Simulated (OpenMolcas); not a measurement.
# Fe²⁺ among point charges: CASSCF and CASPT2 levels and susceptibility

Aim: the splitting of the states of Fe²⁺ in the field of 6 point charges, its lowest levels with spin-orbit coupling and its magnetic susceptibility.

Method: state-averaged CASSCF and CASPT2, spin-orbit coupling by RASSI with atomic mean-field integrals. Code: OpenMolcas 26.06.

## (1) What is computed

* Species: Fe²⁺ (iron, Z = 26, 24 electrons)
* Basis: ANO-RCC-VDZP [5s4p2d1f], 34 functions
* Scalar Hamiltonian: DKH2, point nucleus
* Inactive shells: 1s 2s 2p 3s 3p
* Active space: 6 electrons in 5 orbitals (3d)
* Some configurations of this space: 3d6
* Orbitals: optimised for each spin and parity, averaged over all roots

The outer shells:

3d6
```
3d [↑↓][↑ ][↑ ][↑ ][↑ ]
```

The ion sits among 6 point charges of -1.5 e arranged as an octahedron (Oh), 1.92 Å from the ion.

The work runs as a chain of OpenMolcas steps in one folder; each step below is one input file. Labels, J, g values, rates, χT and fits are worked out afterwards by a script from the matrices that RASSI stores. The input lists half of the charges; inversion (Group=XYZ) makes the rest.

## (2) Basis and integrals

a.inp reads:

```
&GATEWAY
Coord
1

Fe 0.0 0.0 0.0
Basis=ANO-RCC-VDZP
Group=XYZ
NoMove
AngMom=0.0 0.0 0.0
AMFI
XField
3 Angstrom 0
1.920000 0.000000 0.000000 -1.500000
0.000000 1.920000 0.000000 -1.500000
0.000000 0.000000 1.920000 -1.500000
&SEWARD
```

Run with:

```bash
$ OMP_NUM_THREADS=1 MOLCAS_MEM=1689 MOLCAS_PROJECT=a pymolcas a.inp > a.log
```

What it wrote:

```text
Basis set label: FE.ANO-RCC...5S4P2D1F.

      Electronic valence basis set:
      ------------------
      Associated Effective Charge  26.000000 au
      Associated Actual Charge     26.000000 au
      Nuclear Model: Point charge

      Shell  nPrim  nBasis  Cartesian Spherical Contaminant
         s      21       5        X
         p      15       4        X
         d      10       2                 X
         f       6       1                 X
                  Relativistic Douglas-Kroll-Hess integrals:
                    - DKH order of Hamiltonian: 2
                    - DKH order of Properties : 0
                  Atomic mean-field integrals
```

## (3) CASSCF: quintets of even parity, 5 roots

a.inp reads:

```
&RASSCF
FileOrb=start.orb
Symmetry=1
Spin=5
nActEl=6 0 0
Inactive=3 6
Ras2=5 0
CIRoot=5 5 1
SDav=5
CIMx=300
Iter=120 100
PrWF=0.3
OrbListing=Nothing
MaxOrb=0
>>> COPY $Project.JobIph JOB001
```

start.orb holds the contracted functions of the basis, ordered by shell, or the orbitals of the step before.

What it wrote, shortened:

```text
[...]
      Number of active orbitals                  5
[...]
      Spin quantum number                      2.0
[...]
      Active orbitals                            5   0
[...]
      Number of CSFs                             5
      Number of root(s) required                 5
[...]
      Convergence after 10 iterations
[...]
      Natural orbitals and occupation numbers for root  1
      sym 1:   1.000000   2.000000   1.000000   1.000000   1.000000
      Natural orbitals and occupation numbers for root  2
      sym 1:   1.000000   1.000000   1.000000   2.000000   1.000000
      Natural orbitals and occupation numbers for root  3
      sym 1:   2.000000   1.000000   1.000000   1.000000   1.000000
::    RASSCF root number  1 Total energy:  -1275.49832127
::    RASSCF root number  2 Total energy:  -1275.49832127
::    RASSCF root number  3 Total energy:  -1275.49832127
::    RASSCF root number  4 Total energy:  -1275.47125744
::    RASSCF root number  5 Total energy:  -1275.47125744
```

## (4) Reference wave functions, triplets of even parity, 45 roots

a.inp reads:

```
&RASSCF
FileOrb=start.orb
Symmetry=1
Spin=3
nActEl=6 0 0
Inactive=3 6
Ras2=5 0
CIRoot=45 45 1
SDav=45
CIMx=300
Iter=120 100
PrWF=0.3
OrbListing=Nothing
MaxOrb=0
>>> COPY $Project.JobIph JOB002
```

What it wrote, shortened:

```text
[...]
      Number of active orbitals                  5
[...]
      Spin quantum number                      1.0
[...]
      Active orbitals                            5   0
[...]
      Number of CSFs                            45
      Number of root(s) required                45
[...]
      Convergence after  7 iterations
[...]
      Natural orbitals and occupation numbers for root  1
      sym 1:   1.875224   1.684871   0.822251   1.261568   0.356086
      Natural orbitals and occupation numbers for root  2
      sym 1:   0.822740   1.261208   1.875212   1.685243   0.355597
      Natural orbitals and occupation numbers for root  3
      sym 1:   0.144601   1.865053   1.081323   1.869593   1.039431
::    RASSCF root number  1 Total energy:  -1275.40887869
::    RASSCF root number  2 Total energy:  -1275.40887869
::    RASSCF root number  3 Total energy:  -1275.40887869
[...]
::    RASSCF root number 27 Total energy:  -1275.34798732
::    RASSCF root number 28 Total energy:  -1275.34090014
::    RASSCF root number 29 Total energy:  -1275.34090014
::    RASSCF root number 30 Total energy:  -1275.34090014
```

## (5) Reference wave functions, singlets of even parity, 50 roots

a.inp reads:

```
&RASSCF
FileOrb=start.orb
Symmetry=1
Spin=1
nActEl=6 0 0
Inactive=3 6
Ras2=5 0
CIRoot=50 50 1
SDav=50
CIMx=300
Iter=120 100
PrWF=0.3
OrbListing=Nothing
MaxOrb=0
>>> COPY $Project.JobIph JOB003
```

Run with:

```bash
$ OMP_NUM_THREADS=1 MOLCAS_MEM=1689 MOLCAS_PROJECT=a pymolcas a.inp > a.log
```

What it wrote, shortened:

```text
[...]
      Number of active orbitals                  5
[...]
      Spin quantum number                      0.0
[...]
      Active orbitals                            5   0
[...]
      Number of CSFs                            50
      Number of root(s) required                50
[...]
      Convergence after  7 iterations
[...]
      Natural orbitals and occupation numbers for root  1
      sym 1:   1.919578   1.919578   0.120633   1.919578   0.120633
      Natural orbitals and occupation numbers for root  2
      sym 1:   1.943744   1.728089   0.793324   1.222685   0.312157
      Natural orbitals and occupation numbers for root  3
      sym 1:   1.945455   1.170663   0.263347   1.778326   0.842208
::    RASSCF root number  1 Total energy:  -1275.37652398
::    RASSCF root number  2 Total energy:  -1275.36244903
::    RASSCF root number  3 Total energy:  -1275.36244903
[...]
::    RASSCF root number 27 Total energy:  -1275.27670947
::    RASSCF root number 28 Total energy:  -1275.27670947
::    RASSCF root number 29 Total energy:  -1275.26247873
::    RASSCF root number 30 Total energy:  -1275.25623001
```

## (6) State interaction with spin-orbit coupling

a.inp reads:

```
&RASSI
NrOfJobIphs=3 5 45 50
1 2 3 4 5
1 2 3 4 5 6 7 8 9 10 11 12 13 14 15 16 17 18 19 20 21 22 23 24 25 26 27
28 29 30 31 32 33 34 35 36 37 38 39 40 41 42 43 44 45
1 2 3 4 5 6 7 8 9 10 11 12 13 14 15 16 17 18 19 20 21 22 23 24 25 26 27
28 29 30 31 32 33 34 35 36 37 38 39 40 41 42 43 44 45 46 47 48 49 50
IphNames
JOB001
JOB002
JOB003
EJob
SpinOrbit
DIPRint=1.0
SOCoupling=1000.0
Subsets=2
Property=9
'ANGMOM' 1 'ANGMOM' 2 'ANGMOM' 3 'MLTPL  1' 1 'MLTPL  1' 2 'MLTPL  1' 3
'AMFI' 1 'AMFI' 2 'AMFI' 3
SOProperty=3
'ANGMOM' 1 'ANGMOM' 2 'ANGMOM' 3
```

Run with:

```bash
$ OMP_NUM_THREADS=1 MOLCAS_MEM=1689 MOLCAS_PROJECT=a pymolcas a.inp > a.log
```

What it wrote, shortened:

```text
SPIN-FREE ENERGIES:
  (Shifted by EMIN (a.u.) =      -1275.4983212668)
 SF State       Relative EMIN(au)   Rel lowest level(eV)    D:o, cm**(-1)      L_eff
     1             0.0000000000        0.0000000000              0.0000         2.0
     2             0.0000000000        0.0000000000              0.0000         2.0
     3             0.0000000000        0.0000000000              0.0000         2.0
     4             0.0270638221        0.7364441177           5939.8224         2.0
     5             0.0270638221        0.7364441177           5939.8224         2.0
     6             0.0894425749        2.4338564537          19630.3762         4.2
     7             0.0894425749        2.4338564537          19630.3762         4.2
     8             0.0894425749        2.4338564537          19630.3762         4.2
     9             0.0986757443        2.6851037922          21656.8226         4.7
    10             0.0986757443        2.6851037922          21656.8226         4.7
[...]
Eigenvalues of complex Hamiltonian:
   -----------------------------------
  (Shifted by EMIN (a.u.) =      -1275.4983212668)
 SO State       Relative EMIN(au)   Rel lowest level(eV)    D:o, cm**(-1)     J-value
     1            -0.0015597540        0.0000000000              0.0000         3.0
     2            -0.0015597540        0.0000000000              0.0000         3.2
     3            -0.0015597540        0.0000000000              0.0000         2.9
     4            -0.0006974352        0.0234648908            189.2571         2.5
     5            -0.0006974352        0.0234648908            189.2571         2.8
     6            -0.0006271714        0.0253768667            204.6782         2.4
     7            -0.0006271714        0.0253768667            204.6782         2.8
     8            -0.0006271714        0.0253768667            204.6782         2.8
     9             0.0005572704        0.0576071695            464.6332         2.1
    10             0.0007196271        0.0620251215            500.2663         1.9
    11             0.0007196271        0.0620251215            500.2663         2.1
[...]
```

These steps took 18 s in all on 1 thread of Intel Xeon 6975P-C (Granite Rapids), shared host.

States without spin-orbit coupling:

```tsv
state	degeneracy	E (cm-1)	free-ion L (%)
5T2	3	0	D (100)
5E	2	5940	D (100)
3T1	3	19630	H (65)
3T2	3	21657	H (81)
3T1	3	23322	H (65)
3E	2	25264	H (81)
3T1	3	26417	P (61)
3T2	3	26569	G (70)
1A1	1	26731	I (49)
3A2	1	29096	F (100)
3T2	3	29358	F (68)
3T1	3	29560	H (37)
1T1	3	29821	I (67)
3E	2	31002	G (78)
1T2	3	32900	I (96)
3A1	1	32994	G (100)
3T1	3	34550	G (50)
1E	2	34862	G (69)
1A1	1	35646	I (48)
1T2	3	36917	I (76)
1A2	1	36945	I (98)
1T1	3	37169	G (66)
3T2	3	37407	D (94)
1E	2	39632	I (65)
```

With spin-orbit coupling:

```csv
E (cm-1),Degeneracy,Label,2S+1
0.0,3,T2,5
189.3,2,E,5
204.7,3,T1,5
464.6,1,A1,5
500.3,3,T1,5
525.2,3,T2,5
6265,1,A2,5
6272,3,T2,5
6279,2,E,5
6287,3,T1,5
6295,1,A1,5
19757,2,E,3
19785,3,T2,3
20099,1,A1,3
20109,3,T1,3
21878,1,A2,3
21930,3,T2,3
21966,3,T1,3
22034,2,E,3
23571,2,E,3
23588,3,T1,3
23603,3,T2,3
23678,1,A1,3
25511,3,T1,3
```

The table of states holds 24 of 43 computed; the rest, higher up, is left out.

Powder χT (cm³ K/mol): 3.20 at 2 K, 3.24 at 5 K, 3.30 at 10 K, 3.42 at 20 K, 3.78 at 50 K, 4.15 at 100 K, 4.26 at 150 K, 4.26 at 200 K, 4.22 at 250 K, 4.16 at 300 K.

## (7) CASPT2: IPEA 0.25, imaginary shift 0.1 (closed shells correlated: 3s 3p)

a.inp reads:

```
>>> COPY JOB001 $Project.JobIph
&CASPT2
Multistate=5 1 2 3 4 5
NoMult
Frozen=2 3
IPEA=0.25
Imaginary=0.1
MaxIter=60
WThr=0.0 0.3 0.05
PrWF=0.5
NoMix
>>> COPY JOB002 $Project.JobIph
&CASPT2
Multistate=45 1 2 3 4 5 6 7 8 9 10 11 12 13 14 15 16 17 18 19 20 21 22
23 24 25 26 27 28 29 30 31 32 33 34 35 36 37 38 39 40 41 42 43 44 45
NoMult
Frozen=2 3
IPEA=0.25
Imaginary=0.1
MaxIter=60
WThr=0.0 0.3 0.05
PrWF=0.5
NoMix
>>> COPY JOB003 $Project.JobIph
&CASPT2
Multistate=50 1 2 3 4 5 6 7 8 9 10 11 12 13 14 15 16 17 18 19 20 21 22
23 24 25 26 27 28 29 30 31 32 33 34 35 36 37 38 39 40 41 42 43 44 45 46
47 48 49 50
NoMult
Frozen=2 3
IPEA=0.25
Imaginary=0.1
MaxIter=60
WThr=0.0 0.3 0.05
PrWF=0.5
NoMix
```

What it wrote, shortened:

```text
[...]
      Active orbitals                            5   0
[...]
      E2 (Variational):          -0.3430821983
      Total energy:           -1275.8414034652
[...]
::    CASPT2 Root  1     Total energy:  -1275.84140347
::    CASPT2 Root  2     Total energy:  -1275.84140347
[...]
::    CASPT2 Root 27     Total energy:  -1275.64410172
::    CASPT2 Root 28     Total energy:  -1275.64428745
::    CASPT2 Root 29     Total energy:  -1275.63258058
::    CASPT2 Root 30     Total energy:  -1275.62222054
```

This run: 3.9 s of run time, 1 thread of Intel Xeon 6975P-C (Granite Rapids), shared host.

SS-CASPT2: lowest energy less the reference's lowest, -0.3431 hartree; reference weights 0.927 to 0.943.

Spin-free states, with their symmetry labels:

```tsv
state	degeneracy	E (cm-1)	free-ion L (%)
5T2	3	0	D (100)
5E	2	7217	D (100)
3T1	3	17835	H (65)
3T2	3	19991	H (81)
3T1	3	21529	H (65)
3T1	3	23260	P (61)
3T2	3	23917	G (70)
3E	2	23924	H (81)
1A1	1	25581	I (49)
3A2	1	26218	F (100)
3T2	3	26722	F (68)
1T1	3	27925	I (67)
3T1	3	28270	H (37)
3E	2	29591	G (78)
1T2	3	30990	I (96)
3A1	1	31581	G (100)
1A1	1	32528	I (48)
1E	2	32657	G (69)
3T2	3	33439	D (94)
3T1	3	34453	G (50)
1T1	3	34691	G (66)
1T2	3	34895	I (76)
1A2	1	35509	I (98)
3E	2	37072	D (95)
```

With spin-orbit coupling:

| E (cm-1) | Degeneracy | Label | 2S+1 |
| --- | --- | --- | --- |
| 0 | 3 | T2 | 5 |
| 190 | 2 | E | 5 |
| 210 | 3 | T1 | 5 |
| 470 | 1 | A1 | 5 |
| 500 | 3 | T1 | 5 |
| 530 | 3 | T2 | 5 |
| 7540 | 1 | A2 | 5 |
| 7540 | 3 | T2 | 5 |
| 7550 | 2 | E | 5 |
| 7550 | 3 | T1 | 5 |
| 7560 | 1 | A1 | 5 |
| 17960 | 2 | E | 3 |
| 17990 | 3 | T2 | 3 |
| 18300 | 1 | A1 | 3 |
| 18310 | 3 | T1 | 3 |
| 20210 | 1 | A2 | 3 |
| 20260 | 3 | T2 | 3 |
| 20300 | 3 | T1 | 3 |
| 20360 | 2 | E | 3 |
| 21750 | 2 | E | 3 |
| 21790 | 3 | T1 | 3 |
| 21800 | 3 | T2 | 3 |
| 21880 | 1 | A1 | 3 |
| 23290 | 2 | E | 3 |

Powder χT (cm³ K/mol): 3.18 at 2 K, 3.22 at 5 K, 3.28 at 10 K, 3.40 at 20 K, 3.75 at 50 K, 4.12 at 100 K, 4.23 at 150 K, 4.23 at 200 K, 4.19 at 250 K, 4.13 at 300 K.

## (8) The methods side by side

A. CASSCF
B. SS-CASPT2, IPEA 0.25, imaginary shift 0.1 (closed shells correlated: 3s 3p)

```tsv
method	ground state	first state of that spin (cm-1)	first gap with spin-orbit (cm-1)	χT at 300 K
A	5T2	5E 5940	189.3	4.16
B	5T2	5E 7217	191.9	4.13
```

## (9) Results

```
                                            quantity                                                                        value
                                              method  SS-CASPT2, IPEA 0.25, imaginary shift 0.1 (closed shells correlated: 3s 3p)
                              spin-free ground state                                              5T2, 3-fold in its orbital part
first state of the same spin within the active space                                                              5E at 7220 cm⁻¹
                                        lowest level                                                                    3-fold T2
                                          next level                                                                   191.9 cm⁻¹
                                         χT at 300 K                                                               4.13 cm³ K/mol
                           effective moment at 300 K                                                                      5.75 μB
```

Cost by method:

```tsv
method	time of its own steps	time with the reference
A. CASSCF	18 s	18 s
B. SS-CASPT2, IPEA 0.25, imaginary shift 0.1, +3s 3p	3.9 s	22 s
```

Times are of one thread on a shared host.

In words: The spin-free ground state (5T2) comes to 100 % from free-ion D terms and keeps the highest spin of the shell. χT at 300 K is 4.13, against 3.01 cm³ K/mol for the spin alone, so orbital moment adds to it. An active space of the d shell alone favours high spin; real ions in strong fields can be low spin. CASPT2 does not keep the components of a term degenerate, and the means are used. The field of point charges can differ much from that of real complexes. With metal d orbitals alone active, the gaps between spin states are rough; where two lie within a few thousand cm-1, their order is open. Point charges carry no covalency, so the field is a model and not that of real ligands.
